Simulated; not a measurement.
# IrRu3: properties of a relaxed candidate, part 3 of 3

Aim: for this structure of IrRu3, see whether it has a gap, which orbitals make up the states near it and how charge is shared, tighten the relaxation, test it by its phonons and get its elastic tensor.

DFT PBE, scalar-relativistic, plane waves, PAW. The steps go on from the part before.

**5. Elastic constants, atoms relaxed**

input.yaml reads:

```yaml
crystal:
  lattice:
    - [-1.9132576406, 1.9132576406, 3.8254504613]
    - [1.9132576406, -1.9132576406, 3.8254504613]
    - [1.9132576406, 1.9132576406, -3.8254504613]
  atoms:
    - { symbol: Ru, position: [0.75, 0.25, 0.5] }
    - { symbol: Ru, position: [0.25, 0.75, 0.5] }
    - { symbol: Ru, position: [0.0, 0.0, 0.0] }
    - { symbol: Ir, position: [0.5, 0.5, 0.0] }
basis:
  ecutwfc: 420
kpoints:
  mp_grid: { grid: [18, 18, 18] }
hamiltonian:
  xc: pbe
scf:
  occupations: { method: fermi_dirac, width: 0.15 }
output:
  forces: true
  stress: true
  eigenvalues: true
elastic:
  mode: relaxed_ion
  amplitude: 0.005
  stencil: two_point
```

Run with:

```console
> dft run input.yaml --threads 1 --pin off --max-ram 3072MiB --backend cpu --events-out ev --progress --plain --runs-dir out
```

The log of the run:

```text
Warning: RAYON_NUM_THREADS=1 ignored (pool sized by the plan → 1); use --threads N
band count auto-derived: 41 (N_el = 65.0; filled up to band 33; 39 by the electrons, moments and atoms)
Engine: dft, aarch64-unknown-linux-gnu
Pseudopotentials: kind: paw
Pseudopotential: Ru, paw, valence charge 16, recommended cutoff 420 eV (normal), Ru.paw
Pseudopotential: Ir, paw, valence charge 17, recommended cutoff 420 eV (normal), Ir.paw
Functional definition: PBE
  parameter kappa = 0.804
  parameter beta = 0.06672455060314922
  exchange = pbe_x(kappa = kappa, mu = beta*pi^2/3)
  correlation = pbe_c(beta = beta)
Crystal: 4 atoms, lattice volume = 56.013 Å³
Basis set: ecut = 420 eV, 1065 PW (Γ), exchange–correlation on 64×64×64 points (8 copies of the dense FFT grid, shifted against one another)
Bands: 41, of which v1, the nominal top of the filled ones, is band 33 counted from 1 (32 counted from 0)
Symmetry: 16 space group operations
Space group: I4/mmm (ITA 139), of the structure as read, at distance tolerance 3.8e-5 Å
k-points: 480 of 5832
Non-local potential: Ru, projectors of the file, l = 0: 3, l = 1: 2, l = 2: 2, l = 3: 1
Non-local potential: Ir, projectors of the file, l = 0: 3, l = 1: 2, l = 2: 2, l = 3: 1
PAW form: soft (Blöchl's): semilocal exchange-correlation on the pseudo side does not see the compensation charge
PAW one-centre angular grid: Ru, 590 points (default); XC on 64 Gauss nodes
PAW one-centre angular grid: Ir, 590 points (default); XC on 64 Gauss nodes
Initial density: superposition of atomic densities (neutral atoms: chi_scale 0, normalization atom), corrected by the library's trained network
Initial wavefunctions: pseudopotential atomic-orbital guess
Functional: x = pbe(κ = 0.804, μ = 0.2195149727645171), c = pbe(β = 0.06672455060314922)
SCF iter   1: F=—  HF=-29571.429144 eV  |F-HF|=—  |Δ(HF+E_count)|=         —  Δρ=6.97e-3  dr2=2.52e-2  ethr=1.77e-3  ⟨swp⟩=5.3  Hψ=64376  notcnv=0
preconditioner: auto → Kerker (q_TF=auto, 2.797 Å⁻¹)  [metal: Δε(μ)=0.002 eV  Ē_g=6.637 eV  σ=0.150 eV  W_gap=0.00  n_scr=14 (ndim 8)  ℏωp=28.5 eV  f_vac=0.000  D(μ)=4.15/eV (n_scr^D=36)]
SCF iter   2: F=—  HF=-29571.431396 eV  |F-HF|=—  |Δ(HF+E_count)|=   2.25e-3  Δρ=3.87e-3  dr2=7.81e-3  ethr=3.87e-5  ⟨swp⟩=2.3  Hψ=34162  notcnv=0
SCF iter   3: F=—  HF=-29571.431483 eV  |F-HF|=—  |Δ(HF+E_count)|=   8.68e-5  Δρ=3.88e-4  dr2=7.62e-5  ethr=1.20e-5  ⟨swp⟩=1.1  Hψ=19744  notcnv=0
SCF iter   4: F=—  HF=-29571.431449 eV  |F-HF|=—  |Δ(HF+E_count)|=   3.39e-5  Δρ=1.28e-4  dr2=1.58e-5  ethr=1.17e-7  ⟨swp⟩=2.0  Hψ=34803  notcnv=0
SCF iter   5: F=—  HF=-29571.431446 eV  |F-HF|=—  |Δ(HF+E_count)|=   2.66e-6  Δρ=3.88e-5  dr2=5.42e-7  ethr=2.43e-8  ⟨swp⟩=2.2  Hψ=27237  notcnv=0
SCF iter   6: F=—  HF=-29571.431445 eV  |F-HF|=—  |Δ(HF+E_count)|=   1.36e-6  Δρ=7.66e-6  dr2=2.01e-8  ethr=8.34e-10  ⟨swp⟩=2.3  Hψ=31952  notcnv=0
SCF iter   7: F=—  HF=-29571.431445 eV  |F-HF|=—  |Δ(HF+E_count)|=   1.31e-9  Δρ=1.86e-6  dr2=1.50e-9  ethr=3.09e-11  ⟨swp⟩=2.2  Hψ=31266  notcnv=0
SCF iter   8: F=—  HF=-29571.431445 eV  |F-HF|=—  |Δ(HF+E_count)|=  1.82e-11  Δρ=3.34e-7  dr2=5.99e-11  ethr=2.30e-12  ⟨swp⟩=2.4  Hψ=27132  notcnv=0
SCF iter   9: F=—  HF=-29571.431445 eV  |F-HF|=—  |Δ(HF+E_count)|=  1.46e-11  Δρ=6.56e-8  dr2=1.59e-12  ethr=9.21e-14 (applied; sched 1.00e-12)  ⟨swp⟩=2.4  Hψ=30288  notcnv=0
SCF iter  10: F=-29571.431445 eV  HF=-29571.431445 eV  |F-HF|=7.28e-12  |Δ(HF+E_count)|=    0.00e0  Δρ=1.44e-8  dr2=5.28e-14  ethr=1.00e-12  ⟨swp⟩=4.1  Hψ=69703  notcnv=0
SCF 1 converged in 10 iterations: F = -29571.431445 eV  dr2 = 5.28e-14
Crystal: 4 atoms, lattice volume = 55.733 Å³
Symmetry: 8 space group operations
k-points: 865 of 5832
Initial density: handed on by an earlier stage of this run
Initial wavefunctions: pseudopotential atomic-orbital guess (no wavefunctions were taken with the density)
iter 1 solved again at ethr=1.87e-4 eV; its pass at ethr=3.10e-3 eV (dr2=1.22e-1 eV) is discarded
SCF iter   1: F=—  HF=-29571.475399 eV  |F-HF|=—  |Δ(HF+E_count)|=         —  Δρ=1.84e-2  dr2=1.24e-1  ethr=1.87e-4  ⟨swp⟩=1.0  Hψ=153639  notcnv=0
preconditioner: auto → Kerker (q_TF=auto, 2.799 Å⁻¹)  [metal: Δε(μ)=0.001 eV  Ē_g=6.711 eV  σ=0.150 eV  W_gap=0.00  n_scr=14 (ndim 8)  ℏωp=28.6 eV  f_vac=0.000  D(μ)=4.06/eV (n_scr^D=36)]
SCF iter   2: F=—  HF=-29571.435780 eV  |F-HF|=—  |Δ(HF+E_count)|=   3.96e-2  Δρ=7.33e-3  dr2=2.11e-2  ethr=1.87e-4  ⟨swp⟩=2.3  Hψ=56237  notcnv=0
SCF iter   3: F=—  HF=-29571.428999 eV  |F-HF|=—  |Δ(HF+E_count)|=   6.78e-3  Δρ=1.17e-3  dr2=3.00e-4  ethr=3.25e-5  ⟨swp⟩=2.8  Hψ=67690  notcnv=0
SCF iter   4: F=—  HF=-29571.429183 eV  |F-HF|=—  |Δ(HF+E_count)|=   1.84e-4  Δρ=1.49e-4  dr2=8.91e-6  ethr=4.62e-7  ⟨swp⟩=2.9  Hψ=60202  notcnv=0
SCF iter   5: F=—  HF=-29571.429182 eV  |F-HF|=—  |Δ(HF+E_count)|=   8.63e-7  Δρ=2.54e-5  dr2=2.23e-7  ethr=1.37e-8  ⟨swp⟩=2.1  Hψ=62664  notcnv=0
SCF iter   6: F=—  HF=-29571.429180 eV  |F-HF|=—  |Δ(HF+E_count)|=   2.00e-6  Δρ=4.95e-6  dr2=9.30e-9  ethr=3.43e-10  ⟨swp⟩=2.9  Hψ=65938  notcnv=0
SCF iter   7: F=—  HF=-29571.429180 eV  |F-HF|=—  |Δ(HF+E_count)|=  8.26e-10  Δρ=1.12e-6  dr2=6.22e-10  ethr=1.43e-11  ⟨swp⟩=2.0  Hψ=49196  notcnv=0
SCF iter   8: F=—  HF=-29571.429180 eV  |F-HF|=—  |Δ(HF+E_count)|=  1.24e-10  Δρ=3.15e-7  dr2=4.86e-11  ethr=9.57e-13 (applied; sched 1.00e-12)  ⟨swp⟩=2.4  Hψ=60857  notcnv=0
SCF iter   9: F=—  HF=-29571.429180 eV  |F-HF|=—  |Δ(HF+E_count)|=  7.28e-12  Δρ=6.07e-8  dr2=1.58e-12  ethr=7.48e-14 (applied; sched 1.00e-12)  ⟨swp⟩=2.1  Hψ=54445  notcnv=0
SCF iter  10: F=-29571.429180 eV  HF=-29571.429180 eV  |F-HF|=1.09e-11  |Δ(HF+E_count)|=  3.64e-12  Δρ=1.14e-8  dr2=4.72e-14  ethr=1.00e-12  ⟨swp⟩=4.3  Hψ=124872  notcnv=0
SCF 2 converged in 10 iterations: F = -29571.429180 eV  dr2 = 4.72e-14
relax step   1: F+E_penalty+E_count = -29571.42918036 eV  Δ(F+E_penalty+E_count) = +0.000e0 eV  max|allowed force component| = 9.332e-3 eV/Å  Δτ_max = 0.0000 Å  (10 SCF iters, accepted)
Initial wavefunctions: those handed on with the density
iter 1 solved again at ethr=3.18e-9 eV; its pass at ethr=3.10e-3 eV (dr2=2.07e-6 eV) is discarded
SCF iter   1: F=—  HF=-29571.429186 eV  |F-HF|=—  |Δ(HF+E_count)|=         —  Δρ=8.81e-5  dr2=2.34e-6  ethr=3.18e-9  ⟨swp⟩=2.0  Hψ=120584  notcnv=0
preconditioner: auto → Kerker (q_TF=auto, 2.799 Å⁻¹)  [metal: Δε(μ)=0.002 eV  Ē_g=6.682 eV  σ=0.150 eV  W_gap=0.00  n_scr=14 (ndim 8)  ℏωp=28.6 eV  f_vac=0.000  D(μ)=4.12/eV (n_scr^D=36)]
SCF iter   2: F=—  HF=-29571.429185 eV  |F-HF|=—  |Δ(HF+E_count)|=   1.24e-6  Δρ=5.21e-5  dr2=8.41e-7  ethr=3.18e-9  ⟨swp⟩=1.0  Hψ=35465  notcnv=0
SCF iter   3: F=—  HF=-29571.429185 eV  |F-HF|=—  |Δ(HF+E_count)|=   1.73e-7  Δρ=8.40e-6  dr2=2.10e-8  ethr=1.29e-9  ⟨swp⟩=2.1  Hψ=51486  notcnv=0
SCF iter   4: F=—  HF=-29571.429185 eV  |F-HF|=—  |Δ(HF+E_count)|=   2.55e-9  Δρ=2.13e-6  dr2=1.78e-9  ethr=3.24e-11  ⟨swp⟩=2.0  Hψ=54358  notcnv=0
SCF iter   5: F=—  HF=-29571.429185 eV  |F-HF|=—  |Δ(HF+E_count)|=  2.84e-10  Δρ=4.83e-7  dr2=2.01e-10  ethr=2.74e-12  ⟨swp⟩=2.6  Hψ=58357  notcnv=0
SCF iter   6: F=—  HF=-29571.429185 eV  |F-HF|=—  |Δ(HF+E_count)|=  5.09e-11  Δρ=1.57e-7  dr2=1.06e-11  ethr=3.09e-13 (applied; sched 1.00e-12)  ⟨swp⟩=2.0  Hψ=49267  notcnv=0
SCF iter   7: F=-29571.429185 eV  HF=-29571.429185 eV  |F-HF|=1.09e-11  |Δ(HF+E_count)|=  1.09e-11  Δρ=1.86e-8  dr2=8.32e-14  ethr=1.00e-12  ⟨swp⟩=3.1  Hψ=152031  notcnv=0
SCF 3 converged in 7 iterations: F = -29571.429185 eV  dr2 = 8.32e-14
relax step   2: F+E_penalty+E_count = -29571.42918470 eV  Δ(F+E_penalty+E_count) = -4.342e-6 eV  max|allowed force component| = 4.044e-3 eV/Å  Δτ_max = 0.0008 Å  (7 SCF iters, accepted)
SCF iter   1: F=—  HF=-29571.429187 eV  |F-HF|=—  |Δ(HF+E_count)|=         —  Δρ=2.65e-5  dr2=2.11e-7  ethr=3.29e-9  ⟨swp⟩=5.4  Hψ=100554  notcnv=0
SCF iter   2: F=—  HF=-29571.429186 eV  |F-HF|=—  |Δ(HF+E_count)|=   9.02e-7  Δρ=1.57e-5  dr2=7.67e-8  ethr=3.25e-10  ⟨swp⟩=1.0  Hψ=42386  notcnv=0
SCF iter   3: F=—  HF=-29571.429186 eV  |F-HF|=—  |Δ(HF+E_count)|=   1.63e-8  Δρ=2.52e-6  dr2=1.87e-9  ethr=1.18e-10  ⟨swp⟩=2.0  Hψ=51702  notcnv=0
SCF iter   4: F=—  HF=-29571.429186 eV  |F-HF|=—  |Δ(HF+E_count)|=  2.22e-10  Δρ=6.78e-7  dr2=1.64e-10  ethr=2.88e-12  ⟨swp⟩=2.0  Hψ=54575  notcnv=0
SCF iter   5: F=—  HF=-29571.429186 eV  |F-HF|=—  |Δ(HF+E_count)|=  1.46e-11  Δρ=1.43e-7  dr2=1.85e-11  ethr=2.53e-13 (applied; sched 1.00e-12)  ⟨swp⟩=2.5  Hψ=61648  notcnv=0
SCF iter   6: F=—  HF=-29571.429186 eV  |F-HF|=—  |Δ(HF+E_count)|=  7.28e-12  Δρ=5.26e-8  dr2=1.12e-12  ethr=2.85e-14 (applied; sched 1.00e-12)  ⟨swp⟩=2.0  Hψ=49491  notcnv=0
SCF iter   7: F=-29571.429186 eV  HF=-29571.429186 eV  |F-HF|=0.00e0  |Δ(HF+E_count)|=    0.00e0  Δρ=5.98e-9  dr2=1.03e-14  ethr=1.00e-12  ⟨swp⟩=4.2  Hψ=125082  notcnv=0
SCF 4 converged in 7 iterations: F = -29571.429186 eV  dr2 = 1.03e-14
relax step   3: F+E_penalty+E_count = -29571.42918570 eV  Δ(F+E_penalty+E_count) = -1.004e-6 eV  max|allowed force component| = 5.631e-8 eV/Å  Δτ_max = 0.0002 Å  (7 SCF iters, accepted)
[... 27 lines left out ...]
relax step   1: F+E_penalty+E_count = -29571.42921062 eV  Δ(F+E_penalty+E_count) = +0.000e0 eV  max|allowed force component| = 9.142e-3 eV/Å  Δτ_max = 0.0000 Å  (10 SCF iters, accepted)
[... 10 lines left out ...]
relax step   2: F+E_penalty+E_count = -29571.42921592 eV  Δ(F+E_penalty+E_count) = -5.296e-6 eV  max|allowed force component| = 2.951e-4 eV/Å  Δτ_max = 0.0006 Å  (7 SCF iters, accepted)
SCF iter   1: F=—  HF=-29571.429217 eV  |F-HF|=—  |Δ(HF+E_count)|=         —  Δρ=1.99e-6  dr2=1.22e-9  ethr=1.87e-11  ⟨swp⟩=6.2  Hψ=160125  notcnv=0
SCF iter   2: F=—  HF=-29571.429216 eV  |F-HF|=—  |Δ(HF+E_count)|=   1.01e-6  Δρ=1.17e-6  dr2=4.33e-10  ethr=1.87e-12  ⟨swp⟩=1.1  Hψ=42492  notcnv=0
SCF iter   3: F=—  HF=-29571.429216 eV  |F-HF|=—  |Δ(HF+E_count)|=  7.28e-11  Δρ=1.89e-7  dr2=1.10e-11  ethr=6.66e-13 (applied; sched 1.00e-12)  ⟨swp⟩=2.1  Hψ=51336  notcnv=0
SCF iter   4: F=—  HF=-29571.429216 eV  |F-HF|=—  |Δ(HF+E_count)|=  1.09e-11  Δρ=4.05e-8  dr2=8.61e-13  ethr=1.70e-14 (applied; sched 1.00e-12)  ⟨swp⟩=2.2  Hψ=60195  notcnv=0
SCF iter   5: F=—  HF=-29571.429216 eV  |F-HF|=—  |Δ(HF+E_count)|=  3.64e-12  Δρ=1.22e-8  dr2=1.18e-13  ethr=1.32e-15 (applied; sched 1.00e-12)  ⟨swp⟩=2.4  Hψ=56751  notcnv=0
iter 6 did not close the SCF: its close was put off for the readings that it lacked (scf_convergence_deferred on its scf_iter line)
SCF iter   6: F=-29571.429216 eV  HF=-29571.429216 eV  |F-HF|=0.00e0  |Δ(HF+E_count)|=  3.64e-12  Δρ=3.34e-9  dr2=4.29e-15  ethr=1.82e-16 (applied; sched 1.00e-12)  ⟨swp⟩=2.0  Hψ=50416  notcnv=0
iter 7 did not close the SCF: its close was put off for the readings that it lacked (scf_convergence_deferred on its scf_iter line)
SCF iter   7: F=-29571.429216 eV  HF=-29571.429216 eV  |F-HF|=7.28e-12  |Δ(HF+E_count)|=  3.64e-12  Δρ=8.74e-10  dr2=2.14e-16  ethr=1.54e-16 (applied; sched 1.00e-12)  ⟨swp⟩=1.0  Hψ=35465  notcnv=0
iter 8 did not close the SCF: its close was put off for the readings that it lacked (scf_convergence_deferred on its scf_iter line)
SCF iter   8: F=-29571.429216 eV  HF=-29571.429216 eV  |F-HF|=1.82e-11  |Δ(HF+E_count)|=  1.09e-11  Δρ=1.71e-10  dr2=7.61e-18  ethr=1.54e-16 (applied; sched 1.00e-12)  ⟨swp⟩=1.0  Hψ=35465  notcnv=0
iter 9 did not close the SCF: its close was put off for the readings that it lacked (scf_convergence_deferred on its scf_iter line)
SCF iter   9: F=-29571.429216 eV  HF=-29571.429216 eV  |F-HF|=0.00e0  |Δ(HF+E_count)|=  3.64e-12  Δρ=3.54e-11  dr2=5.05e-19  ethr=1.54e-16 (applied; sched 1.00e-12)  ⟨swp⟩=1.0  Hψ=35465  notcnv=0
SCF iter  10: F=-29571.429216 eV  HF=-29571.429216 eV  |F-HF|=7.28e-12  |Δ(HF+E_count)|=  7.28e-12  Δρ=6.77e-12  dr2=1.84e-20  ethr=1.00e-12  ⟨swp⟩=1.1  Hψ=74538  notcnv=0
SCF 8 converged in 10 iterations: F = -29571.429216 eV  dr2 = 1.84e-20
relax step   3: F+E_penalty+E_count = -29571.42921593 eV  Δ(F+E_penalty+E_count) = -5.515e-9 eV  max|allowed force component| = 5.286e-9 eV/Å  Δτ_max = 0.0000 Å  (10 SCF iters, accepted)
iter 1 solved again at ethr=1.00e-12 eV; its pass at ethr=3.10e-3 eV (dr2=6.73e-13 eV) is discarded
SCF iter   1: F=—  HF=-29571.429217 eV  |F-HF|=—  |Δ(HF+E_count)|=         —  Δρ=4.81e-8  dr2=6.11e-13  ethr=1.00e-12  ⟨swp⟩=2.0  Hψ=141971  notcnv=0
iter 2 did not close the SCF: its close was put off for the readings that it lacked (scf_convergence_deferred on its scf_iter line)
SCF iter   2: F=-29571.429216 eV  HF=-29571.429216 eV  |F-HF|=0.00e0  |Δ(HF+E_count)|=   1.01e-6  Δρ=2.03e-8  dr2=9.28e-14  ethr=9.40e-16 (applied; sched 1.00e-12)  ⟨swp⟩=3.1  Hψ=93586  notcnv=0
iter 3 did not close the SCF: its close was put off for the readings that it lacked (scf_convergence_deferred on its scf_iter line)
SCF iter   3: F=-29571.429216 eV  HF=-29571.429216 eV  |F-HF|=3.64e-12  |Δ(HF+E_count)|=    0.00e0  Δρ=1.43e-8  dr2=4.88e-14  ethr=1.54e-16 (applied; sched 1.00e-12)  ⟨swp⟩=1.0  Hψ=35465  notcnv=0
iter 4 did not close the SCF: its close was put off for the readings that it lacked (scf_convergence_deferred on its scf_iter line)
SCF iter   4: F=-29571.429216 eV  HF=-29571.429216 eV  |F-HF|=7.28e-12  |Δ(HF+E_count)|=  7.28e-12  Δρ=7.83e-9  dr2=1.63e-14  ethr=1.54e-16 (applied; sched 1.00e-12)  ⟨swp⟩=1.0  Hψ=35465  notcnv=0
iter 5 did not close the SCF: its close was put off for the readings that it lacked (scf_convergence_deferred on its scf_iter line)
SCF iter   5: F=-29571.429216 eV  HF=-29571.429216 eV  |F-HF|=3.64e-12  |Δ(HF+E_count)|=    0.00e0  Δρ=6.72e-9  dr2=1.20e-14  ethr=1.54e-16 (applied; sched 1.00e-12)  ⟨swp⟩=1.0  Hψ=35465  notcnv=0
SCF iter   6: F=-29571.429216 eV  HF=-29571.429216 eV  |F-HF|=0.00e0  |Δ(HF+E_count)|=  7.28e-12  Δρ=6.10e-9  dr2=9.86e-15  ethr=1.00e-12  ⟨swp⟩=1.0  Hψ=74390  notcnv=0
SCF 9 converged in 6 iterations: F = -29571.429216 eV  dr2 = 9.86e-15
iter 1 solved again at ethr=5.93e-7 eV; its pass at ethr=3.10e-3 eV (dr2=3.85e-4 eV) is discarded
SCF iter   1: F=—  HF=-29571.429210 eV  |F-HF|=—  |Δ(HF+E_count)|=         —  Δρ=6.19e-4  dr2=2.13e-4  ethr=5.93e-7  ⟨swp⟩=2.9  Hψ=87088  notcnv=0
preconditioner: auto → Kerker (q_TF=auto, 2.799 Å⁻¹)  [metal: Δε(μ)=0.002 eV  Ē_g=6.685 eV  σ=0.150 eV  W_gap=0.00  n_scr=14 (ndim 8)  ℏωp=28.6 eV  f_vac=0.000  D(μ)=4.12/eV (n_scr^D=36)]
SCF iter   2: F=—  HF=-29571.429189 eV  |F-HF|=—  |Δ(HF+E_count)|=   2.10e-5  Δρ=3.29e-4  dr2=6.14e-5  ethr=3.27e-7  ⟨swp⟩=1.0  Hψ=19680  notcnv=0
SCF iter   3: F=—  HF=-29571.429181 eV  |F-HF|=—  |Δ(HF+E_count)|=   7.94e-6  Δρ=4.72e-5  dr2=1.08e-6  ethr=9.44e-8  ⟨swp⟩=1.0  Hψ=19690  notcnv=0
SCF iter   4: F=—  HF=-29571.429180 eV  |F-HF|=—  |Δ(HF+E_count)|=   1.03e-6  Δρ=9.08e-6  dr2=3.80e-8  ethr=1.66e-9  ⟨swp⟩=2.4  Hψ=31019  notcnv=0
SCF iter   5: F=—  HF=-29571.429180 eV  |F-HF|=—  |Δ(HF+E_count)|=   2.09e-9  Δρ=1.95e-6  dr2=2.02e-9  ethr=5.85e-11  ⟨swp⟩=2.3  Hψ=33706  notcnv=0
SCF iter   6: F=—  HF=-29571.429180 eV  |F-HF|=—  |Δ(HF+E_count)|=  1.24e-10  Δρ=5.45e-7  dr2=1.30e-10  ethr=3.10e-12  ⟨swp⟩=1.3  Hψ=21967  notcnv=0
SCF iter   7: F=—  HF=-29571.429180 eV  |F-HF|=—  |Δ(HF+E_count)|=  7.28e-12  Δρ=9.88e-8  dr2=4.90e-12  ethr=2.01e-13 (applied; sched 1.00e-12)  ⟨swp⟩=2.2  Hψ=29371  notcnv=0
SCF iter   8: F=—  HF=-29571.429180 eV  |F-HF|=—  |Δ(HF+E_count)|=    0.00e0  Δρ=2.35e-8  dr2=3.11e-13  ethr=7.54e-15 (applied; sched 1.00e-12)  ⟨swp⟩=2.1  Hψ=29185  notcnv=0
SCF iter   9: F=-29571.429180 eV  HF=-29571.429180 eV  |F-HF|=3.64e-12  |Δ(HF+E_count)|=  3.64e-12  Δρ=6.39e-9  dr2=1.54e-14  ethr=1.00e-12  ⟨swp⟩=4.0  Hψ=61307  notcnv=0
SCF 10 converged in 9 iterations: F = -29571.429180 eV  dr2 = 1.54e-14
Basis set: ecut = 420 eV, 1073 PW (Γ), exchange–correlation on 64×64×64 points (8 copies of the dense FFT grid, shifted against one another)
iter 1 solved again at ethr=3.29e-10 eV; its pass at ethr=3.10e-3 eV (dr2=2.14e-7 eV) is discarded
SCF iter   1: F=—  HF=-29571.429212 eV  |F-HF|=—  |Δ(HF+E_count)|=         —  Δρ=6.77e-5  dr2=2.26e-7  ethr=3.29e-10  ⟨swp⟩=3.1  Hψ=87316  notcnv=0
preconditioner: auto → Kerker (q_TF=auto, 2.794 Å⁻¹)  [metal: Δε(μ)=0.003 eV  Ē_g=6.599 eV  σ=0.150 eV  W_gap=0.00  n_scr=14 (ndim 8)  ℏωp=28.4 eV  f_vac=0.000  D(μ)=4.18/eV (n_scr^D=36)]
SCF iter   2: F=—  HF=-29571.429215 eV  |F-HF|=—  |Δ(HF+E_count)|=   2.40e-6  Δρ=3.44e-5  dr2=5.80e-8  ethr=3.29e-10  ⟨swp⟩=1.0  Hψ=19680  notcnv=0
SCF iter   3: F=—  HF=-29571.429216 eV  |F-HF|=—  |Δ(HF+E_count)|=   1.12e-6  Δρ=1.58e-6  dr2=1.05e-9  ethr=8.92e-11  ⟨swp⟩=1.5  Hψ=23854  notcnv=0
SCF iter   4: F=—  HF=-29571.429216 eV  |F-HF|=—  |Δ(HF+E_count)|=  2.04e-10  Δρ=4.83e-7  dr2=5.18e-11  ethr=1.62e-12  ⟨swp⟩=2.5  Hψ=30957  notcnv=0
SCF iter   5: F=—  HF=-29571.429216 eV  |F-HF|=—  |Δ(HF+E_count)|=  1.53e-10  Δρ=4.72e-8  dr2=1.07e-12  ethr=7.97e-14 (applied; sched 1.00e-12)  ⟨swp⟩=2.0  Hψ=28061  notcnv=0
SCF iter   6: F=-29571.429216 eV  HF=-29571.429216 eV  |F-HF|=0.00e0  |Δ(HF+E_count)|=    0.00e0  Δρ=1.20e-8  dr2=5.90e-14  ethr=1.00e-12  ⟨swp⟩=4.1  Hψ=69767  notcnv=0
SCF 11 converged in 6 iterations: F = -29571.429216 eV  dr2 = 5.90e-14
Basis set: ecut = 420 eV, 1071 PW (Γ), exchange–correlation on 64×64×64 points (8 copies of the dense FFT grid, shifted against one another)
Symmetry: 4 space group operations
k-points: 1550 of 5832
```

It took 14 min on 1 thread of Arm Neoverse V2, shared host.

It was stopped at the time limit.

**6. What came out**

The summary covers parts 1 to 3.

| quantity | value |
| --- | --- |
| gap | none (metal) |
| states at the Fermi level | 3.79 per eV per cell |
| Bader charges | Ru +0.12 to +0.13, Ir -0.38 e |

In words: Bands cross the Fermi level: a metal at this level of theory. Of the projected weight within 0.25 eV of the Fermi level, the largest part is Ru 4d (78 %). Bader charges reach 0.4 e, so charge transfer in this metal is small. Spin-orbit coupling is left out, which matters for the bands of Ir.
